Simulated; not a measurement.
# Ba2ZrS4: properties at the relaxed cell, part 4 of 4

Aim: for Ba2ZrS4, relax it again with other functionals.

DFT PBE, scalar-relativistic, plane waves, PAW. Earlier steps stand in the parts before. Steps at another level of theory say so in their titles or inputs.

## Step 5: The cell under r2SCAN

Input file input.yaml:

```yaml
crystal:
  lattice:
    - [-2.4966355328, 2.4966355328, 7.9025057008]
    - [2.4966355328, -2.4966355328, 7.9025057008]
    - [2.4966355328, 2.4966355328, -7.9025057008]
  atoms:
    - { symbol: Ba, position: [0.6416596375, 0.6416596375, 0.0] }
    - { symbol: Ba, position: [0.3583403625, 0.3583403625, 0.0] }
    - { symbol: Zr, position: [0.0, 0.0, 0.0] }
    - { symbol: S, position: [0.5, 0.0, 0.5] }
    - { symbol: S, position: [0.0, 0.5, 0.5] }
    - { symbol: S, position: [0.8364917381, 0.8364917381, 0.0] }
    - { symbol: S, position: [0.1635082619, 0.1635082619, 0.0] }
basis:
  ecutwfc: 500
kpoints:
  mp_grid: { grid: [10, 10, 10] }
hamiltonian:
  xc: r2scan
scf:
  occupations: { method: gaussian, width: 0.02 }
output:
  forces: true
  stress: true
  eigenvalues: true
relax:
  adjacent_minimum: "off"
  f_tol: 0.005
  max_steps: 50
  cell: { stress_tol: 0.05 }
```

On the command line:

```sh
> dft run input.yaml --threads 4 --pin off --max-ram 10240MiB --backend cpu --events-out ev --progress --plain --runs-dir out
```

Standard output:

```text
Warning: RAYON_NUM_THREADS=4 ignored (pool sized by the plan → 4); use --threads N
basis.fft_grid_basis auto: the FFT boxes are laid along the combinations [[1, 0, 1], [0, 1, 1], [0, 0, 1]] of the cell's own vectors, 4.993, 4.993 and 8.655 Å long. The dense box has 40×40×64 points. Along the cell's own vectors, as sized, it would have 64×64×64, 2.56 times as many. Of the 16 symmetry operations that the crystal satisfies within crystal.symmetry.tolerance (time reversal apart; of a slab, those that keep its plane) the dense box along the cell's own vectors carries 16, and the one as laid loses 12 of those. basis.fft_grid_basis: typed keeps the cell's own vectors: state it where this run's energies or levels are differenced outside the engine with another run's, or held beside a run that keeps those vectors.
Engine: dft, x86_64-unknown-linux-gnu
Pseudopotentials: kind: paw
Pseudopotential: Ba, paw, valence charge 10, recommended cutoff 500 eV (meta_gga), Ba.paw
Pseudopotential: Zr, paw, valence charge 12, recommended cutoff 500 eV (meta_gga), Zr.paw
Pseudopotential: S, paw, valence charge 6, recommended cutoff 500 eV (meta_gga), S.paw
Functional definition: r2SCAN
  parameter k0 = 0.174
  parameter k1 = 0.065
  parameter a1 = 4.9479
  exchange = r2scan_x(k0 = k0, k1 = k1, a1 = a1)
  correlation = r2scan_c
Crystal: 7 atoms, lattice volume = 197.031 Å³
Basis set: ecut = 500 eV, 5005 PW (Γ), FFT grids on a1+a3, a2+a3, a3, exchange–correlation on 160×160×256 points (64 copies of the dense FFT grid, shifted against one another)
Bands: 35, of which v1, the nominal top of the filled ones, is band 28 counted from 1 (27 counted from 0)
Symmetry: 16 space group operations
Space group: I4/mmm (ITA 139), of the structure as read, at distance tolerance 5.8e-5 Å
k-points: 102 of 1000
Non-local potential: Ba, projectors of the file, l = 0: 3, l = 1: 2, l = 2: 2, l = 3: 2
Non-local potential: Zr, projectors of the file, l = 0: 3, l = 1: 2, l = 2: 2, l = 3: 2
Non-local potential: S, projectors of the file, l = 0: 2, l = 1: 2, l = 2: 2
PAW form: soft (Blöchl's): semilocal exchange-correlation on the pseudo side does not see the compensation charge
PAW frozen core: Ba, regenerated for the run's functional (the file was generated under x = pbe(κ = 0.804, μ = 0.2195149727645171), c = pbe(β = 0.06672455060314922))
PAW frozen core: Zr, regenerated for the run's functional (the file was generated under x = pbe(κ = 0.804, μ = 0.2195149727645171), c = pbe(β = 0.06672455060314922))
PAW frozen core: S, regenerated for the run's functional (the file was generated under x = pbe(κ = 0.804, μ = 0.2195149727645171), c = pbe(β = 0.06672455060314922))
PAW one-centre angular grid: Ba, 302 points (default); XC on 160 Gauss nodes
PAW one-centre angular grid: Zr, 590 points (default); XC on 160 Gauss nodes
PAW one-centre angular grid: S, 302 points (default); XC on 160 Gauss nodes
Initial density: superposition of atomic densities (neutral atoms: chi_scale 0, normalization atom), corrected by the library's trained network
Initial wavefunctions: pseudopotential atomic-orbital guess
Functional: x = r2scan, c = r2scan; τ floored in thin density (d = 2e-4 eV/Å³)
SCF iter   1: F=—  HF=-19762.707069 eV  |F-HF|=—  |Δ(HF+E_count)|=         —  Δρ=5.76e-3  dr2=1.23e-1  dr2_τ=4.04e-2  ethr=1.77e-3  ⟨swp⟩=10.2  Hψ=18896  notcnv=0  defer=5
preconditioner: auto → Resta (q_TF=auto, 2.212 Å⁻¹)  ε∞=3.8  [insulator: Δε(μ)=1.100 eV  Ē_g=10.513 eV  σ=0.020 eV  W_gap=1.00  n_scr=32 (ndim 8)  ℏωp=17.5 eV  f_vac=0.020  D(μ)=0.00/eV (n_scr^D=0)  ε∞_Penn≈3.8]
SCF iter   2: F=—  HF=-19762.826752 eV  |F-HF|=—  |Δ(HF+E_count)|=   1.20e-1  Δρ=2.75e-3  dr2=1.37e-2  dr2_τ=2.04e-3  ethr=2.20e-4  ⟨swp⟩=3.9  Hψ=8115  notcnv=0  defer=259
SCF iter   3: F=—  HF=-19762.826325 eV  |F-HF|=—  |Δ(HF+E_count)|=   4.27e-4  Δρ=9.34e-4  dr2=1.47e-3  dr2_τ=1.00e-4  ethr=2.45e-5  ⟨swp⟩=2.9  Hψ=5824  notcnv=0  defer=259
SCF iter   4: F=—  HF=-19762.826450 eV  |F-HF|=—  |Δ(HF+E_count)|=   1.26e-4  Δρ=1.68e-4  dr2=6.43e-5  dr2_τ=5.54e-6  ethr=2.63e-6  ⟨swp⟩=2.4  Hψ=6222  notcnv=0  defer=259
SCF iter   5: F=—  HF=-19762.826496 eV  |F-HF|=—  |Δ(HF+E_count)|=   4.52e-5  Δρ=4.47e-5  dr2=6.04e-6  dr2_τ=9.66e-7  ethr=1.15e-7  ⟨swp⟩=2.1  Hψ=5189  notcnv=0  defer=259
SCF iter   6: F=—  HF=-19762.826497 eV  |F-HF|=—  |Δ(HF+E_count)|=   1.42e-6  Δρ=1.16e-5  dr2=3.60e-7  dr2_τ=2.43e-8  ethr=1.08e-8  ⟨swp⟩=2.6  Hψ=5752  notcnv=0  defer=259
SCF iter   7: F=-19762.826497 eV  HF=-19762.826497 eV  |F-HF|=3.38e-10  |Δ(HF+E_count)|=   2.35e-7  Δρ=2.48e-6  dr2=2.90e-8  dr2_τ=1.84e-9  ethr=1.79e-10  ⟨swp⟩=11.5  Hψ=17765  notcnv=0
SCF 1 converged in 7 iterations: F = -19762.826497 eV  dr2 = 2.90e-8
relax step   1: F+E_penalty+E_count = -19762.82649730 eV  Δ(F+E_penalty+E_count) = +0.000e0 eV  max|allowed force component| = 5.336e-2 eV/Å  Δτ_max = 0.0000 Å  P = -0.251 GPa  Ω = 197.031 Å³  (7 SCF iters, dr2 threshold 1.00e-7 eV, accepted)
Crystal: 7 atoms, lattice volume = 196.088 Å³
Initial density: handed on by an earlier stage of this run
Initial wavefunctions: those handed on with the density
iter 1 solved again at ethr=1.24e-6 eV; its pass at ethr=3.10e-3 eV (dr2=6.94e-4 eV) is discarded
SCF iter   1: F=—  HF=-19762.825769 eV  |F-HF|=—  |Δ(HF+E_count)|=         —  Δρ=4.45e-4  dr2=7.31e-4  dr2_τ=1.41e-3  ethr=1.24e-6  ⟨swp⟩=2.4  Hψ=20121  notcnv=0
preconditioner: auto → Resta (q_TF=auto, 2.214 Å⁻¹)  ε∞=3.8  [insulator: Δε(μ)=0.917 eV  Ē_g=10.438 eV  σ=0.020 eV  W_gap=1.00  n_scr=32 (ndim 8)  ℏωp=17.6 eV  f_vac=0.017  D(μ)=0.00/eV (n_scr^D=0)  ε∞_Penn≈3.8]
SCF iter   2: F=—  HF=-19762.827366 eV  |F-HF|=—  |Δ(HF+E_count)|=   1.60e-3  Δρ=2.13e-4  dr2=1.11e-4  dr2_τ=1.18e-5  ethr=1.24e-6  ⟨swp⟩=2.1  Hψ=6745  notcnv=0
SCF iter   3: F=—  HF=-19762.827377 eV  |F-HF|=—  |Δ(HF+E_count)|=   1.04e-5  Δρ=8.34e-5  dr2=1.90e-5  dr2_τ=1.94e-6  ethr=1.99e-7  ⟨swp⟩=2.4  Hψ=5935  notcnv=0
SCF iter   4: F=—  HF=-19762.827380 eV  |F-HF|=—  |Δ(HF+E_count)|=   2.82e-6  Δρ=2.24e-5  dr2=1.20e-6  dr2_τ=5.52e-8  ethr=3.39e-8  ⟨swp⟩=2.6  Hψ=6121  notcnv=0
SCF iter   5: F=-19762.827381 eV  HF=-19762.827381 eV  |F-HF|=5.41e-9  |Δ(HF+E_count)|=   1.03e-6  Δρ=6.83e-6  dr2=1.33e-7  dr2_τ=1.10e-8  ethr=4.61e-10  ⟨swp⟩=7.4  Hψ=16782  notcnv=0
SCF 2 converged in 5 iterations: F = -19762.827381 eV  dr2 = 1.33e-7
relax step   2: F+E_penalty+E_count = -19762.82738066 eV  Δ(F+E_penalty+E_count) = -8.834e-4 eV  max|allowed force component| = 4.976e-2 eV/Å  Δτ_max = 0.0086 Å  P = +0.118 GPa  Ω = 196.088 Å³  energy of the carried Pulay correction = +1.136e-4 eV  (5 SCF iters, dr2 threshold 2.58e-7 eV, accepted)
Crystal: 7 atoms, lattice volume = 196.318 Å³
iter 1 solved again at ethr=4.08e-7 eV; its pass at ethr=3.10e-3 eV (dr2=2.28e-4 eV) is discarded
SCF iter   1: F=—  HF=-19762.827027 eV  |F-HF|=—  |Δ(HF+E_count)|=         —  Δρ=2.35e-4  dr2=2.27e-4  dr2_τ=3.84e-4  ethr=4.08e-7  ⟨swp⟩=2.2  Hψ=17954  notcnv=0
preconditioner: auto → Resta (q_TF=auto, 2.214 Å⁻¹)  ε∞=3.8  [insulator: Δε(μ)=0.919 eV  Ē_g=10.436 eV  σ=0.020 eV  W_gap=1.00  n_scr=32 (ndim 8)  ℏωp=17.6 eV  f_vac=0.019  D(μ)=0.00/eV (n_scr^D=0)  ε∞_Penn≈3.8]
SCF iter   2: F=—  HF=-19762.827638 eV  |F-HF|=—  |Δ(HF+E_count)|=   6.11e-4  Δρ=1.08e-4  dr2=3.57e-5  dr2_τ=1.52e-6  ethr=4.06e-7  ⟨swp⟩=2.0  Hψ=6514  notcnv=0
SCF iter   3: F=—  HF=-19762.827656 eV  |F-HF|=—  |Δ(HF+E_count)|=   1.72e-5  Δρ=2.81e-5  dr2=1.83e-6  dr2_τ=1.69e-7  ethr=6.38e-8  ⟨swp⟩=2.0  Hψ=5687  notcnv=0
SCF iter   4: F=—  HF=-19762.827657 eV  |F-HF|=—  |Δ(HF+E_count)|=   1.20e-6  Δρ=8.63e-6  dr2=2.33e-7  dr2_τ=2.45e-8  ethr=3.26e-9  ⟨swp⟩=2.1  Hψ=5790  notcnv=0
SCF iter   5: F=-19762.827657 eV  HF=-19762.827657 eV  |F-HF|=1.60e-9  |Δ(HF+E_count)|=   6.62e-8  Δρ=3.10e-6  dr2=2.84e-8  dr2_τ=3.94e-9  ethr=2.76e-10  ⟨swp⟩=6.3  Hψ=14994  notcnv=0
SCF 3 converged in 5 iterations: F = -19762.827657 eV  dr2 = 2.84e-8
relax step   3: F+E_penalty+E_count = -19762.82765694 eV  Δ(F+E_penalty+E_count) = -2.763e-4 eV  max|allowed force component| = 1.452e-2 eV/Å  Δτ_max = 0.0060 Å  P = +0.018 GPa  Ω = 196.318 Å³  energy of the carried Pulay correction = +8.590e-5 eV  (5 SCF iters, dr2 threshold 1.55e-7 eV, accepted)
Crystal: 7 atoms, lattice volume = 196.354 Å³
iter 1 solved again at ethr=8.69e-8 eV; its pass at ethr=3.10e-3 eV (dr2=4.87e-5 eV) is discarded
SCF iter   1: F=—  HF=-19762.827602 eV  |F-HF|=—  |Δ(HF+E_count)|=         —  Δρ=8.14e-5  dr2=4.97e-5  dr2_τ=3.67e-5  ethr=8.69e-8  ⟨swp⟩=2.1  Hψ=16736  notcnv=0
preconditioner: auto → Resta (q_TF=auto, 2.214 Å⁻¹)  ε∞=3.8  [insulator: Δε(μ)=0.925 eV  Ē_g=10.436 eV  σ=0.020 eV  W_gap=1.00  n_scr=32 (ndim 8)  ℏωp=17.6 eV  f_vac=0.018  D(μ)=0.00/eV (n_scr^D=0)  ε∞_Penn≈3.8]
SCF iter   2: F=—  HF=-19762.827670 eV  |F-HF|=—  |Δ(HF+E_count)|=   6.76e-5  Δρ=3.25e-5  dr2=4.37e-6  dr2_τ=3.67e-7  ethr=8.69e-8  ⟨swp⟩=2.0  Hψ=6018  notcnv=0
SCF iter   3: F=—  HF=-19762.827693 eV  |F-HF|=—  |Δ(HF+E_count)|=   2.38e-5  Δρ=1.25e-5  dr2=4.64e-7  dr2_τ=5.63e-8  ethr=7.81e-9  ⟨swp⟩=2.0  Hψ=5434  notcnv=0
SCF iter   4: F=—  HF=-19762.827693 eV  |F-HF|=—  |Δ(HF+E_count)|=   1.67e-8  Δρ=3.95e-6  dr2=3.77e-8  dr2_τ=2.83e-9  ethr=8.28e-10  ⟨swp⟩=2.1  Hψ=5411  notcnv=0
SCF iter   5: F=-19762.827693 eV  HF=-19762.827693 eV  |F-HF|=2.15e-10  |Δ(HF+E_count)|=   5.90e-9  Δρ=8.24e-7  dr2=1.50e-9  dr2_τ=1.93e-10  ethr=2.35e-11  ⟨swp⟩=5.3  Hψ=13596  notcnv=0
SCF 4 converged in 5 iterations: F = -19762.827693 eV  dr2 = 1.50e-9
relax step   4: F+E_penalty+E_count = -19762.82769342 eV  Δ(F+E_penalty+E_count) = -3.649e-5 eV  max|allowed force component| = 4.934e-3 eV/Å  Δτ_max = 0.0020 Å  P = +0.003 GPa  Ω = 196.354 Å³  energy of the carried Pulay correction = +8.152e-5 eV  (5 SCF iters, dr2 threshold 1.32e-8 eV, accepted)
Initial wavefunctions: pseudopotential atomic-orbital guess (no wavefunctions were taken with the density)
iter 1 solved again at ethr=4.38e-7 eV; its pass at ethr=3.10e-3 eV (dr2=2.45e-4 eV) is discarded
SCF iter   1: F=—  HF=-19762.827590 eV  |F-HF|=—  |Δ(HF+E_count)|=         —  Δρ=4.92e-6  dr2=6.08e-9  dr2_τ=3.91e-8  ethr=4.38e-7  ⟨swp⟩=3.1  Hψ=28521  notcnv=0
eigensolver tolerance schedule: the retry pair's looser diagonalisation over-reported the residual by 40303.93 of it (diagonalisation noise at an unbounded share of the residual, at the tolerance the schedule requests for it); recorded, not acted on — ethr = c·dr2/N_el stays at c = 1.0e-1
preconditioner: auto → Resta (q_TF=auto, 2.214 Å⁻¹)  ε∞=3.8  [insulator: Δε(μ)=0.922 eV  Ē_g=10.435 eV  σ=0.020 eV  W_gap=1.00  n_scr=32 (ndim 8)  ℏωp=17.6 eV  f_vac=0.018  D(μ)=0.00/eV (n_scr^D=0)  ε∞_Penn≈3.8]
SCF iter   2: F=—  HF=-19762.827615 eV  |F-HF|=—  |Δ(HF+E_count)|=   2.50e-5  Δρ=2.57e-6  dr2=1.96e-9  dr2_τ=2.18e-9  ethr=1.09e-11  ⟨swp⟩=3.4  Hψ=9336  notcnv=0
SCF iter   3: F=—  HF=-19762.827615 eV  |F-HF|=—  |Δ(HF+E_count)|=   5.19e-9  Δρ=5.62e-7  dr2=3.30e-10  dr2_τ=2.00e-10  ethr=3.50e-12  ⟨swp⟩=2.0  Hψ=6426  notcnv=0
SCF iter   4: F=-19762.827615 eV  HF=-19762.827615 eV  |F-HF|=3.64e-12  |Δ(HF+E_count)|=  1.82e-10  Δρ=1.33e-7  dr2=3.51e-11  dr2_τ=6.39e-12  ethr=1.00e-12  ⟨swp⟩=4.3  Hψ=17563  notcnv=0
SCF 5 converged in 4 iterations: F = -19762.827615 eV  dr2 = 3.51e-11
relax step   5: F+E_penalty+E_count = -19762.82761488 eV  Δ(F+E_penalty+E_count) = +7.855e-5 eV  max|allowed force component| = 4.928e-3 eV/Å  Δτ_max = 0.0000 Å  P = +0.003 GPa  Ω = 196.354 Å³  stress off target by 2.43e-2 GPa  SCF on the basis re-selected at this cell (its energy is not comparable with the rows above)  (4 SCF iters)
basis re-selected at this cell: Δ(F+E_penalty+E_count) = +7.855e-5 eV, ΔP = -0.000 GPa vs the last step (what re-selecting the basis moved, of the pressure what is left beyond the Pulay correction that the steps carried, after the strain that the cell walked since its last selection, with what the two solves' SCF thresholds leave and, on support functions, any second-order correction that the steps lacked; it is no measure of the basis error at this ecutwfc). This SCF's stress stands 2.43e-2 GPa from its target on what of the cell is left free (relax.cell.stress_tol is 5.00e-2 GPa) and its largest allowed force component is 4.93e-3 eV/Å (relax.f_tol is 5.00e-3 eV/Å): within both
SCF converged after 4 iterations
Free energy (F): -19762.827615 eV
Harris-Foulkes:  -19762.827615 eV  (|F-HF|=3.64e-12)
Internal energy: -19762.827615 eV  (E = F + TS)
E sigma→0 (E₀):  -19762.827615 eV
Fermi energy:    6.973564 eV
--- Per-component energies (eV) ---
  E_band       = -298.284004
  E_kinetic    = 1098.687817
  E_local      = -2316.555815  (includes V_loc(G=0)·N_el)
  E_nonlocal   = 300.128514
  E_hartree    = 817.428608
  E_xc         = -841.544167
  E_vxc        = -889.749200  (∫ρ·V_xc dr)
  E_paw        = -15910.888474  (= ΣΔE_a)
  E_vpaw       = -170.155129  (= ΣTr[D̂ρ^β])
  E_aug_tail   = 0.000011  (compensation charges beyond the density's cutoff)
  E_vtau       = 44.502654  (kinetic-family band-sum trace: ∫τ·v_τ [+ j·A + Jᵃ·Aᵃ] dr)
  E_ewald      = -2909.621133
  E_core_change = -0.462977  (= ΣΔE_core)
  E_smearing   = -0.000000  (= −TS)
  E_closure    = 0.000000  (closes the sum)
  Σ components = -19762.827615   (vs F -19762.827615, Δ=0.00e0)
--- Forces (eV/Å), atoms counted from 1 ---
  atom   1  Ba     0.00000000     0.00000000     0.00212568
  atom   2  Ba     0.00000000     0.00000000    -0.00212568
  atom   3  Zr     0.00000000     0.00000000     0.00000000
  atom   4  S     -0.00000000     0.00000000     0.00000000
  atom   5  S      0.00000000     0.00000000     0.00000000
  atom   6  S      0.00000000     0.00000000    -0.00492847
  atom   7  S      0.00000000     0.00000000     0.00492847
  max |Σ_I F_I| component: 1.52e-18 eV/Å
--- Stress (GPa, compression-positive) ---
       -0.008201      -0.000000       0.000000
       -0.000000      -0.008201       0.000000
        0.000000      -0.000000       0.024255
  P = ⅓ Tr σ = 0.0026 GPa (0.026 kbar)
--- Band table (eV; the first three rows and the last of 102) ---
  k-point 0: bands = ["-43.9615", "-21.3650", "-21.3650", "-21.1991", "-20.9471", "-20.9255", "-6.8514", "-5.8225", "-5.7199", "-5.7199", "-5.7045", "-5.7045", "-5.6822", "-5.5714", "-4.3203", "-4.2464", "3.6145", "3.6145", "3.8993", "4.0023", "4.8111", "5.2123", "5.2123", "5.5236", "5.5236", "6.3201", "6.3201", "6.3489", "7.4347", "8.4431", "8.4431", "9.6034", "9.9390", "10.4345", "10.6719"]
  k-point 1: bands = ["-43.9615", "-21.3680", "-21.3674", "-21.1985", "-20.9452", "-20.9258", "-6.7894", "-5.9362", "-5.8841", "-5.8426", "-5.7314", "-5.6931", "-5.4272", "-5.4126", "-4.2705", "-4.2500", "3.3789", "3.6053", "3.7789", "4.0748", "4.5074", "5.0299", "5.2198", "5.4254", "5.5001", "5.9863", "6.1762", "6.3523", "7.9179", "8.4682", "8.6089", "10.0765", "10.1630", "10.7153", "10.9330"]
  k-point 2: bands = ["-43.9613", "-21.3751", "-21.3738", "-21.1970", "-20.9409", "-20.9263", "-6.6253", "-6.0935", "-5.9955", "-5.9611", "-5.7611", "-5.6778", "-5.2041", "-5.2003", "-4.2783", "-4.1904", "2.9299", "3.4532", "3.5799", "4.0444", "4.1486", "4.2194", "5.2543", "5.3684", "5.4849", "5.7437", "5.9824", "6.3313", "8.7342", "8.7412", "9.0473", "10.6923", "11.1188", "11.1724", "11.4545"]
  k-point 101: bands = ["-43.9615", "-21.3650", "-21.3650", "-21.1997", "-20.9372", "-20.9348", "-6.8955", "-5.9885", "-5.7494", "-5.7494", "-5.6744", "-5.6744", "-5.5715", "-5.1967", "-4.5554", "-4.3367", "3.6409", "3.6409", "4.1342", "4.3160", "4.8334", "5.2968", "5.2968", "5.3462", "5.3462", "5.6111", "6.1868", "6.1868", "7.4409", "9.0148", "9.0148", "9.3684", "10.1815", "10.5825", "11.0366"]
--- Relaxed structure (4 steps of the walk, 4 accepted, 1 SCFs on fresh bases) ---
  F+E_penalty+E_count = -19762.82761488 eV   max|allowed force component| = 4.928e-3 eV/Å   (the final SCF, on the basis selected at the relaxed cell)
  cell:  # Å, volume = 196.3542 Å³
    - [-2.491123832221188, 2.491123832221188, 7.910237997080846]
    - [2.491123832221188, -2.491123832221188, 7.910237997080846]
    - [2.491123832221188, 2.491123832221188, -7.910237997080846]
  atoms:
    - { symbol: Ba, position: [0.6418041204956436, 0.6418041204956436, -3.5979841337961626e-36] }
    - { symbol: Ba, position: [0.35819587950435683, 0.35819587950435683, 3.1554465988678254e-36] }
    - { symbol: Zr, position: [-2.327453610597386e-20, -2.3274536105973837e-20, 2.563475073895314e-35] }
    - { symbol: S, position: [0.5000000000000001, -2.3274536105973837e-20, 0.5000000000000001] }
    - { symbol: S, position: [-2.3274536105973858e-20, 0.5000000000000001, 0.5000000000000001] }
    - { symbol: S, position: [0.8368277678008057, 0.8368277678008057, -2.525667277479303e-35] }
    - { symbol: S, position: [0.16317223219919444, 0.16317223219919444, -2.204300360035444e-35] }
```

Run time: 2 min. Hardware: 4 threads of Intel Xeon at 2.70GHz, shared host; peak memory 1.5 GiB.

The steps of the relaxation:

```csv
step,energy from step 1 (eV/cell),largest force component (eV/Å),pressure (GPa),volume (Å³)
1,0.0000,0.0534,-0.25,197.03
2,-0.0009,0.0498,0.12,196.09
3,-0.0012,0.0145,0.02,196.32
4,-0.0012,0.0049,0.00,196.35
5,-0.0011,0.0049,0.00,196.35
```

Step 1 is the start. Step 5 repeats the geometry before it on a plane-wave basis chosen anew for that cell, so its energy need not be comparable with the rows above.

Lengths and angles in the start's conventional setting:

|  | before | after | change |
| --- | --- | --- | --- |
| a (Å) | 4.993 | 4.982 | -0.2 % |
| b (Å) | 4.993 | 4.982 | -0.2 % |
| c (Å) | 15.805 | 15.820 | +0.1 % |
| volume (Å³/atom) | 28.15 | 28.05 | -0.3 % |
| shortest distance (Å) | 2.497 | 2.491 | -0.2 % |
| space group (0.01 Å) | I4/mmm | I4/mmm | same |

Forces and stress were held to the start's 16 operations: a distortion of lower symmetry was not tested.

## Step 6: Relaxed cells side by side

Lengths are those of the vectors of the cell that was run.

| functional | a (Å) | b (Å) | c (Å) | volume (Å³/atom) | against the listed cell | gap on the mesh (eV) |
| --- | --- | --- | --- | --- | --- | --- |
| PBE | 8.655 | 8.655 | 8.655 | 28.15 | +7.8 % | 0.61 |
| PBEsol | 8.530 | 8.530 | 8.530 | 26.99 | +3.4 % | 0.46 |
| PBE+D3(BJ) | 8.573 | 8.573 | 8.573 | 27.31 | +4.6 % | 0.58 |
| LDA | 8.454 | 8.454 | 8.454 | 26.29 | +0.7 % | 0.39 |
| r2SCAN | 8.659 | 8.659 | 8.659 | 28.05 | +7.4 % | 0.92 |

## Step 7: What this shows

The summary covers parts 1 to 4.

The volumes rise in the order LDA, PBEsol, PBE+D3(BJ), r2SCAN, PBE, over 7.1 %.
